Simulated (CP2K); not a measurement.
**CH6OSSi (SMILES [SiH3]OCS): GFN1-xTB**

Aim: the energy difference between two shapes of CH6OSSi at GFN1-xTB, from 2 runs. 

The calculation is run with CP2K 2026.2.

3 further runs of the same task are left out: 3 set aside as unsound or not needed.

### Step 1. Starting point

CH6OSSi: 10 atoms, total charge 0, spin state singlet. SMILES: `[SiH3]OCS`. Geometry: relaxed at GFN2-xTB. This is one conformer, not always the lowest.

Bond lengths: Si1–O2 1.634 Å, O2–C3 1.365 Å, C3–S4 1.832 Å, Si1–H5 1.452 Å, Si1–H6 1.464 Å, Si1–H7 1.462 Å, C3–H8 1.095 Å, C3–H9 1.093 Å, S4–H10 1.331 Å. Some angles: Si1–O2–C3 129.4°, O2–C3–S4 113.5°, O2–Si1–H5 97.3°, O2–Si1–H6 109.8°, O2–Si1–H7 111.2°, O2–C3–H8 112.3°, O2–C3–H9 109.1°, S4–C3–H8 104.3°, S4–C3–H9 107.7°, C3–S4–H10 96.0°.

### Step 2. A single-point energy at GFN1-xTB

File calc.inp:

```
&GLOBAL
    PROJECT_NAME calc
    RUN_TYPE ENERGY
    PRINT_LEVEL MEDIUM
&END

&FORCE_EVAL
    METHOD Quickstep
    &DFT
        &QS
            METHOD XTB
            EPS_DEFAULT 1.0E-10
            &XTB
                GFN_TYPE TBLITE
                &TBLITE
                    METHOD GFN1
                &END
                CHECK_ATOMIC_CHARGES F
            &END
        &END
        &POISSON
            PERIODIC NONE
            POISSON_SOLVER ANALYTIC
        &END
        &SCF
            SCF_GUESS ATOMIC
            EPS_SCF 1.0E-06
            MAX_SCF 150
            ADDED_MOS 8
            &DIAGONALIZATION
                ALGORITHM STANDARD
            &END
            &MIXING
                METHOD DIRECT_P_MIXING
                ALPHA 0.4
            &END
            &SMEAR ON
                METHOD FERMI_DIRAC
                ELECTRONIC_TEMPERATURE [K] 300
            &END
        &END
        &PRINT
            &MOMENTS
                PERIODIC F
                REFERENCE COM
                MAX_MOMENT 1
            &END
            &MO ON
                ENERGIES T
                OCCUPATION_NUMBERS T
                NDIGITS 6
                &EACH
                    QS_SCF 0
                &END
                ADD_LAST NUMERIC
            &END
            &HIRSHFELD OFF
            &END
        &END
    &END
    &SUBSYS
        &CELL
            ABC 18.6 20.2 18.8
            PERIODIC NONE
        &END
        &COORD
            Si     9.416485    11.580750     8.985655
            O     10.127685    10.109210     8.984535
            C      9.853235     9.014310     9.752035
            S      8.194175     8.302690     9.440385
            H     10.262485    12.194980     7.977995
            H      9.513665    12.178670    10.318675
            H      8.007545    11.487210     8.606305
            H      9.851155     9.246860    10.822005
            H     10.592455     8.236790     9.542255
            H      8.407375     8.005020     8.161005
        &END
    &END
&END
```

Run with:

```console
OMP_NUM_THREADS=1 cp2k.psmp -i calc.inp -o calc.out
```

Log:

```text
CP2K| version string:                                       CP2K version 2026.2
[...]
 GLOBAL| Method name                                                        CP2K
[...]
 GLOBAL| Run type                                                         ENERGY
[...]
                             - Atoms:                                         10
[...]
                             - Spherical basis functions:                     38
[...]
 Number of electrons:                                                         26
[...]
  *** SCF run converged in    13 steps ***
[...]
  Fermi energy:                                                -0.22608840821790
[...]
 TB_DIPOLE| Moment [Debye]          0.05543295      -0.69315366       0.27984769
 TB_DIPOLE| Derivative [a.u.]       0.00000000       0.00000000       0.00000000
[...]
 ENERGY| Total FORCE_EVAL ( QS ) energy [hartree]            -15.679034336006648
[...]
```

It took 0.28 s on 1 thread of Arm Neoverse V1, shared host.

### Step 3. The distorted shape, same level

File calc.inp:

```
&GLOBAL
  PROJECT calc
  RUN_TYPE ENERGY
  PRINT_LEVEL MEDIUM
&END

&FORCE_EVAL
  METHOD Quickstep
  &DFT
    CHARGE 0
    MULTIPLICITY 1
    &QS
      METHOD XTB
      EPS_DEFAULT 1.0E-10
      &XTB
        GFN_TYPE TBLITE
        &TBLITE
          METHOD GFN1
        &END
        CHECK_ATOMIC_CHARGES F
      &END
    &END
    &POISSON
      PERIODIC NONE
      POISSON_SOLVER ANALYTIC
    &END
    # self-consistent field
    &SCF
      SCF_GUESS ATOMIC
      EPS_SCF 1.0E-06
      MAX_SCF 150
      ADDED_MOS 8
      &DIAGONALIZATION
        ALGORITHM STANDARD
      &END
      &MIXING
        METHOD DIRECT_P_MIXING
        ALPHA 0.4
      &END
      &SMEAR ON
        METHOD FERMI_DIRAC
        ELECTRONIC_TEMPERATURE [K] 300
      &END
    &END
    &PRINT
      &MOMENTS
        PERIODIC F
        REFERENCE COM
        MAX_MOMENT 1
      &END
      &MO ON
        ENERGIES T
        OCCUPATION_NUMBERS T
        NDIGITS 6
        &EACH
          QS_SCF 0
        &END
        ADD_LAST NUMERIC
      &END
      &HIRSHFELD OFF
      &END
    &END
  &END
  &SUBSYS
    # vacuum box
    &CELL
      ABC [angstrom] 18.6 20.3 18.8
      PERIODIC NONE
    &END
    &COORD
      Si     9.414140    11.584064     8.945644
      O     10.179481    10.088854     8.926408
      C      9.820065     9.117944     9.637611
      S      8.089823     8.269126     9.336746
      H     10.255660    12.278188     7.995414
      H      9.543660    12.274408    10.183330
      H      8.008713    11.529410     8.456613
      H      9.843263     9.309480    10.804586
      H     10.591287     8.335476     9.459825
      H      8.454071     8.021812     8.028727
    &END
  &END
&END
```

Run with:

```console
OMP_NUM_THREADS=1 cp2k.psmp -i calc.inp > calc.out 2>&1
```

Log:

```text
CP2K| version string:                                       CP2K version 2026.2
[...]
 GLOBAL| Method name                                                        CP2K
[...]
 GLOBAL| Run type                                                         ENERGY
[...]
                             - Atoms:                                         10
[...]
                             - Spherical basis functions:                     38
[...]
 Number of electrons:                                                         26
[...]
  *** SCF run converged in    12 steps ***
[...]
  Fermi energy:                                                -0.24535483321780
[...]
 TB_DIPOLE| Moment [Debye]          0.08338937       0.20904536       0.15719113
 TB_DIPOLE| Derivative [a.u.]       0.00000000       0.00000000       0.00000000
[...]
 ENERGY| Total FORCE_EVAL ( QS ) energy [hartree]            -15.642903983254120
[...]
```

Wall time 0.28 s (1 thread of Arm Neoverse V1, shared host).

### Step 4. What came out

At GFN1-xTB:

| quantity | value |
| --- | --- |
| first shape: total energy | -15.67903 Eh |
| first shape: dipole moment (from atomic charges alone) | 0.75 D |
| first shape: HOMO energy | -11.09 eV |
| first shape: LUMO energy | -5.26 eV |
| first shape: HOMO–LUMO gap | 5.83 eV |
| distorted shape: total energy | -15.64290 Eh |
| distorted shape: dipole moment (from atomic charges alone) | 0.27 D |
| distorted shape: HOMO energy | -10.88 eV |
| distorted shape: LUMO energy | -5.78 eV |
| distorted shape: HOMO–LUMO gap | 5.10 eV |
| energy change with the atoms displaced | 0.983 eV |

What this shows: With the atoms displaced the energy rises by 0.98 eV (94.9 kJ/mol). The first shape isn't relaxed at this level, so the change isn't measured from a minimum. The dipole (first shape) comes from point charges on the atoms alone, without atomic dipoles, so it is partial. The dipole (distorted shape) comes from point charges on the atoms alone, without atomic dipoles, so it is partial.
